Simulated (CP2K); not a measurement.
# CH6BCl2N (SMILES [NH3+][BH2-]C(Cl)Cl): GFN0-xTB

We compute the energy of CH6BCl2N. 

The results are computed with CP2K 2026.2.

3 further runs of the same task are left out: 3 set aside as unsound or not needed.

### Step 1. Starting point

CH6BCl2N: 11 atoms, total charge 0, spin state singlet. SMILES: `[NH3+][BH2-]C(Cl)Cl`. Geometry: relaxed at GFN2-xTB. This is one conformer, not always the lowest.

Bond lengths: N1–B2 1.621 Å, B2–C3 1.645 Å, C3–Cl4 1.807 Å, C3–Cl5 1.776 Å, N1–H6 1.024 Å, N1–H7 1.015 Å, N1–H8 1.014 Å, B2–H9 1.184 Å, B2–H10 1.185 Å, C3–H11 1.092 Å. Some angles: N1–B2–C3 103.9°, B2–C3–Cl4 111.4°, B2–C3–Cl5 112.1°, Cl4–C3–Cl5 107.8°, N1–B2–H9 107.2°, N1–B2–H10 108.8°, C3–B2–H9 111.7°, C3–B2–H10 110.0°, B2–N1–H6 104.8°, B2–N1–H7 111.0°.

### Step 2. The energy at GFN0-xTB

Contents of calc.inp:

```
&GLOBAL
  PROJECT_NAME calc
  RUN_TYPE ENERGY
  PRINT_LEVEL MEDIUM
&END GLOBAL

&FORCE_EVAL
  METHOD QUICKSTEP
  &DFT
    &QS
      METHOD XTB
      EPS_DEFAULT 1.0E-10
      &XTB
        GFN_TYPE 0
        CHECK_ATOMIC_CHARGES F
      &END XTB
    &END QS
    ! cluster boundary conditions
    &POISSON
      PERIODIC NONE
      POISSON_SOLVER ANALYTIC
    &END POISSON
    ! SCF settings
    &SCF
      SCF_GUESS ATOMIC
      EPS_SCF 1.0E-06
      MAX_SCF 150
      ADDED_MOS 4
      &DIAGONALIZATION
        ALGORITHM STANDARD
      &END DIAGONALIZATION
      &MIXING
        METHOD DIRECT_P_MIXING
        ALPHA 0.4
      &END MIXING
      &SMEAR ON
        METHOD FERMI_DIRAC
        ELECTRONIC_TEMPERATURE [K] 300
      &END SMEAR
    &END SCF
    ! extra output
    &PRINT
      &MOMENTS
        PERIODIC F
        REFERENCE COM
        MAX_MOMENT 1
      &END MOMENTS
      &MO ON
        ENERGIES T
        OCCUPATION_NUMBERS T
        NDIGITS 6
        &EACH
          QS_SCF 0
        &END EACH
        ADD_LAST NUMERIC
      &END MO
      &HIRSHFELD OFF
      &END HIRSHFELD
    &END PRINT
  &END DFT
  &SUBSYS
    &CELL
      ABC 15.7 15.1 15.9
      PERIODIC NONE
    &END CELL
    &COORD
      N     -0.947010     0.010330     0.984270
      B      0.542870     0.337530     0.435610
      C      0.474620    -0.062470    -1.158230
      Cl    -0.373270    -1.638490    -1.405090
      Cl     2.089550    -0.196550    -1.884330
      H     -1.174210    -0.908500     0.593750
      H     -1.617200     0.692520     0.643860
      H     -0.961750    -0.013590     1.997870
      H      1.294330    -0.357340     1.030410
      H      0.746780     1.498970     0.553880
      H     -0.074710     0.637590    -1.792000
    &END COORD
    &TOPOLOGY
      &CENTER_COORDINATES
      &END CENTER_COORDINATES
    &END TOPOLOGY
  &END SUBSYS
&END FORCE_EVAL
```

Started as:

```console
OMP_NUM_THREADS=1 cp2k.psmp -i calc.inp -o calc.out
```

Standard output:

```text
CP2K| version string:                                       CP2K version 2026.2
[...]
 GLOBAL| Method name                                                        CP2K
[...]
 GLOBAL| Run type                                                         ENERGY
[...]
                             - Atoms:                                         11
[...]
                             - Spherical basis functions:                     42
[...]
 Number of electrons:                                                         32
[...]
  Fermi energy:                                                -0.26781971014314
[...]
 TB_DIPOLE| Moment [Debye]         -6.00774205       1.02577487       4.10876368
 TB_DIPOLE| Derivative [a.u.]       0.00000000       0.00000000       0.00000000
[...]
 ENERGY| Total FORCE_EVAL ( QS ) energy [hartree]            -18.271736069365701
[...]
```

Wall time 1.4 s (1 thread of Intel Xeon Platinum 8259CL at 2.50GHz (Skylake/Cascade Lake), shared host); peak memory 0.19 GiB.

### Step 3. What came out

At GFN0-xTB:

| quantity | value |
| --- | --- |
| total energy | -18.27174 Eh |
| dipole moment (from atomic charges alone) | 7.35 D |
| HOMO energy | -11.27 eV |
| LUMO energy | -6.41 eV |
| HOMO–LUMO gap | 4.86 eV |
| dispersion energy | -8.44 kJ/mol |

In words: The dipole comes from point charges on the atoms alone, without atomic dipoles, so it is partial.
